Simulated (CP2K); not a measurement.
# CuNH3F (SMILES [NH3]->[Cu][F]) at PM6

What is the energy change on altering one bond length of CuNH3F at PM6? 

The calculation is run with CP2K 2026.2.

1 further run of the same task is left out (set aside as unsound or not needed).

### Step 1. The structure to begin with

CuNH3F: 6 atoms, total charge 0, spin state singlet. As SMILES, `[NH3]->[Cu][F]`. The shape comes from GFN2-xTB, which is rough for such elements, and wasn't checked as a minimum.

Bond lengths: Cu1–N2 1.895 Å, Cu1–F6 1.696 Å, N2–H3 1.015 Å, N2–H4 1.016 Å, N2–H5 1.016 Å. Angles: N2–Cu1–F6 179.3°, Cu1–N2–H3 109.2°, Cu1–N2–H4 108.4°, Cu1–N2–H5 109.0°, H3–N2–H4 110.0°, H3–N2–H5 110.1°, H4–N2–H5 110.0°.

### Step 2. A single-point energy at PM6

File molecule.pdb:

```
HETATM    1 Cu   MOL A   1      -0.013   0.006  -1.145  1.00  0.00          CU
HETATM    2 N    MOL A   1       0.001  -0.001   0.750  1.00  0.00           N
HETATM    3 H    MOL A   1      -0.406   0.865   1.090  1.00  0.00           H
HETATM    4 H    MOL A   1       0.964  -0.079   1.064  1.00  0.00           H
HETATM    5 H    MOL A   1      -0.539  -0.795   1.082  1.00  0.00           H
HETATM    6 F    MOL A   1      -0.007   0.004  -2.841  1.00  0.00           F
END
```

File job.inp:

```
&GLOBAL
   PROJECT job
   RUN_TYPE ENERGY
   PRINT_LEVEL MEDIUM
&END GLOBAL

&FORCE_EVAL
   METHOD QS
   &DFT
      &QS
         METHOD PM6
         EPS_DEFAULT 1.0E-10
         &SE
            &COULOMB
               CUTOFF [angstrom] 50
               RC_RANGE [angstrom] 0
            &END COULOMB
            &EXCHANGE
               CUTOFF [angstrom] 50
               RC_RANGE [angstrom] 0
            &END EXCHANGE
         &END SE
      &END QS
      &POISSON
         PERIODIC NONE
         POISSON_SOLVER ANALYTIC
      &END POISSON
      &SCF
         SCF_GUESS ATOMIC
         EPS_SCF 1.0E-06
         MAX_SCF 150
         ADDED_MOS 4
         &DIAGONALIZATION
            ALGORITHM STANDARD
         &END DIAGONALIZATION
         &MIXING
            METHOD DIRECT_P_MIXING
            ALPHA 0.4
         &END MIXING
         &SMEAR ON
            METHOD FERMI_DIRAC
            ELECTRONIC_TEMPERATURE [K] 300
         &END SMEAR
      &END SCF
      &PRINT
         &MOMENTS
            PERIODIC F
            REFERENCE COM
            MAX_MOMENT 1
         &END MOMENTS
         &MO ON
            ENERGIES T
            OCCUPATION_NUMBERS T
            NDIGITS 6
            &EACH
               QS_SCF 0
            &END EACH
            ADD_LAST NUMERIC
         &END MO
         &HIRSHFELD OFF
         &END HIRSHFELD
      &END PRINT
   &END DFT
   &SUBSYS
      &CELL
         ABC 11.5 11.7 13.9
         PERIODIC NONE
      &END CELL
      &TOPOLOGY
         COORD_FILE_NAME molecule.pdb
         COORD_FILE_FORMAT PDB
         CONN_FILE_FORMAT OFF
         &CENTER_COORDINATES
         &END CENTER_COORDINATES
      &END TOPOLOGY
   &END SUBSYS
&END FORCE_EVAL
```

On the command line:

```bash
$ OMP_NUM_THREADS=1 cp2k.psmp -i job.inp -o job.out
```

Standard output:

```text
CP2K| version string:                                       CP2K version 2026.2
[...]
 GLOBAL| Method name                                                        CP2K
[...]
 GLOBAL| Run type                                                         ENERGY
[...]
                             - Atoms:                                          6
[...]
                             - Spherical basis functions:                     20
[...]
 Number of electrons:                                                         26
[...]
     1 P_Mix/Diag. 0.40E+00    0.0     1.01629957       -46.2755752311 -4.63E+01
[...]
    16 DIIS/Diag.  0.14E-06    0.0     0.00000042       -49.6183175549 -5.08E-12
  *** SCF run converged in    16 steps ***
  Core-core repulsion energy [eV]:                           1440.37784611387724
  Core Hamiltonian energy [eV]:                             -2352.82040422053524
  Two-electron integral energy [eV]:                         -875.48105439213589
  Electronic energy [eV]:                                   -2790.56093141660313
  Electronic entropic energy:                                  -0.00000000000000
  Fermi energy:                                                 0.01556094034942
  Total energy [eV]:                                        -1350.18308530272589
  Atomic reference energy [eV]:                              1349.44202074708414
  Heat of formation [kcal/mol]:                               -17.08935598588409
[...]
 SE_DIPOLE| Moment [Debye]         -0.02315143       0.01212399      -8.96212490
 SE_DIPOLE| Derivative [a.u.]       0.00000000       0.00000000       0.00000000
 ENERGY| Total FORCE_EVAL ( QS ) energy [hartree]            -49.618317554893977
[...]
```

It took 0.2 s on 1 thread of Arm Neoverse V2, shared host.

### Step 3. The distorted shape

File molecule.pdb:

```
HETATM    1 Cu   MOL A   1      -0.022   0.011  -2.282  1.00  0.00          CU
HETATM    2 N    MOL A   1       0.001  -0.001   0.750  1.00  0.00           N
HETATM    3 H    MOL A   1      -0.406   0.865   1.090  1.00  0.00           H
HETATM    4 H    MOL A   1       0.964  -0.079   1.064  1.00  0.00           H
HETATM    5 H    MOL A   1      -0.539  -0.795   1.082  1.00  0.00           H
HETATM    6 F    MOL A   1      -0.015   0.009  -3.978  1.00  0.00           F
END
```

File mol.inp:

```
&GLOBAL
  PROJECT mol
  RUN_TYPE ENERGY
  PRINT_LEVEL MEDIUM
&END
&FORCE_EVAL
  METHOD QUICKSTEP
  &DFT
    CHARGE 0
    MULTIPLICITY 1
    &QS
      METHOD PM6
      EPS_DEFAULT 1.0E-10
      &SE
        &COULOMB
          CUTOFF [angstrom] 50
          RC_RANGE [angstrom] 0
        &END
        &EXCHANGE
          CUTOFF [angstrom] 50
          RC_RANGE [angstrom] 0
        &END
      &END
    &END
    # isolated system
    &POISSON
      PERIODIC NONE
      POISSON_SOLVER ANALYTIC
    &END
    # SCF settings
    &SCF
      SCF_GUESS ATOMIC
      EPS_SCF 1.0E-06
      MAX_SCF 150
      ADDED_MOS 4
      &DIAGONALIZATION
        ALGORITHM STANDARD
      &END
      &MIXING
        METHOD DIRECT_P_MIXING
        ALPHA 0.4
      &END
      &SMEAR ON
        METHOD FERMI_DIRAC
        ELECTRONIC_TEMPERATURE [K] 300
      &END
    &END
    &PRINT
      &MOMENTS
        PERIODIC F
        REFERENCE COM
        MAX_MOMENT 1
      &END
      &MO ON
        ENERGIES T
        OCCUPATION_NUMBERS T
        NDIGITS 6
        &EACH
          QS_SCF 0
        &END
        ADD_LAST NUMERIC
      &END
      &HIRSHFELD OFF
      &END
    &END
  &END
  &SUBSYS
    &CELL
      ABC [angstrom] 11.5 11.7 15.1
      PERIODIC NONE
    &END
    &TOPOLOGY
      COORD_FILE_NAME molecule.pdb
      COORD_FILE_FORMAT PDB
      CONN_FILE_FORMAT OFF
      &CENTER_COORDINATES
      &END
    &END
  &END
&END
```

On the command line:

```bash
$ OMP_NUM_THREADS=1 cp2k.psmp -i mol.inp -o mol.out
```

Standard output:

```text
CP2K| version string:                                       CP2K version 2026.2
[...]
 GLOBAL| Method name                                                        CP2K
[...]
 GLOBAL| Run type                                                         ENERGY
[...]
                             - Atoms:                                          6
[...]
                             - Spherical basis functions:                     20
[...]
 Number of electrons:                                                         26
[...]
     1 P_Mix/Diag. 0.40E+00    0.0     1.59993655       -46.3566356792 -4.64E+01
[...]
    17 DIIS/Diag.  0.32E-06    0.0     0.00000074       -49.5908676331 -7.90E-12
  *** SCF run converged in    17 steps ***
  Core-core repulsion energy [eV]:                           1240.79906994481689
  Core Hamiltonian energy [eV]:                             -2341.59817276774857
  Two-electron integral energy [eV]:                         -497.27406424084654
  Electronic energy [eV]:                                   -2590.23520488817212
  Electronic entropic energy:                                  -0.00000000000000
  Fermi energy:                                                 0.01353264977547
  Total energy [eV]:                                        -1349.43613494335500
  Atomic reference energy [eV]:                              1349.44202074708414
  Heat of formation [kcal/mol]:                                 0.13572986918370
[...]
 SE_DIPOLE| Moment [Debye]         -0.01614488       0.00889027      -6.77021516
 SE_DIPOLE| Derivative [a.u.]       0.00000000       0.00000000       0.00000000
 ENERGY| Total FORCE_EVAL ( QS ) energy [hartree]            -49.590867633077856
[...]
```

Wall time 0.2 s (1 thread of Arm Neoverse V2, shared host).

### Step 4. What came out

Level: PM6.

```
                                                          quantity           value
                                         first shape: total energy    -49.61832 Eh
                                        first shape: dipole moment          8.96 D
                                          first shape: HOMO energy        -8.14 eV
                                          first shape: LUMO energy         1.32 eV
                                        first shape: HOMO–LUMO gap         9.46 eV
                                    first shape: heat of formation  -17.1 kcal/mol
                                     distorted shape: total energy    -49.59087 Eh
                                    distorted shape: dipole moment          6.77 D
                                      distorted shape: HOMO energy        -8.73 eV
                                      distorted shape: LUMO energy         1.26 eV
                                    distorted shape: HOMO–LUMO gap         9.99 eV
                                distorted shape: heat of formation    0.1 kcal/mol
energy change with the Cu1–N2 bond stretched from 1.895 to 3.032 Å        0.747 eV
```

What this shows: With the Cu1–N2 bond stretched from 1.895 to 3.032 Å the energy rises by 0.75 eV (17.2 kcal/mol). The first shape isn't relaxed at this level, so the change isn't measured from a minimum. 
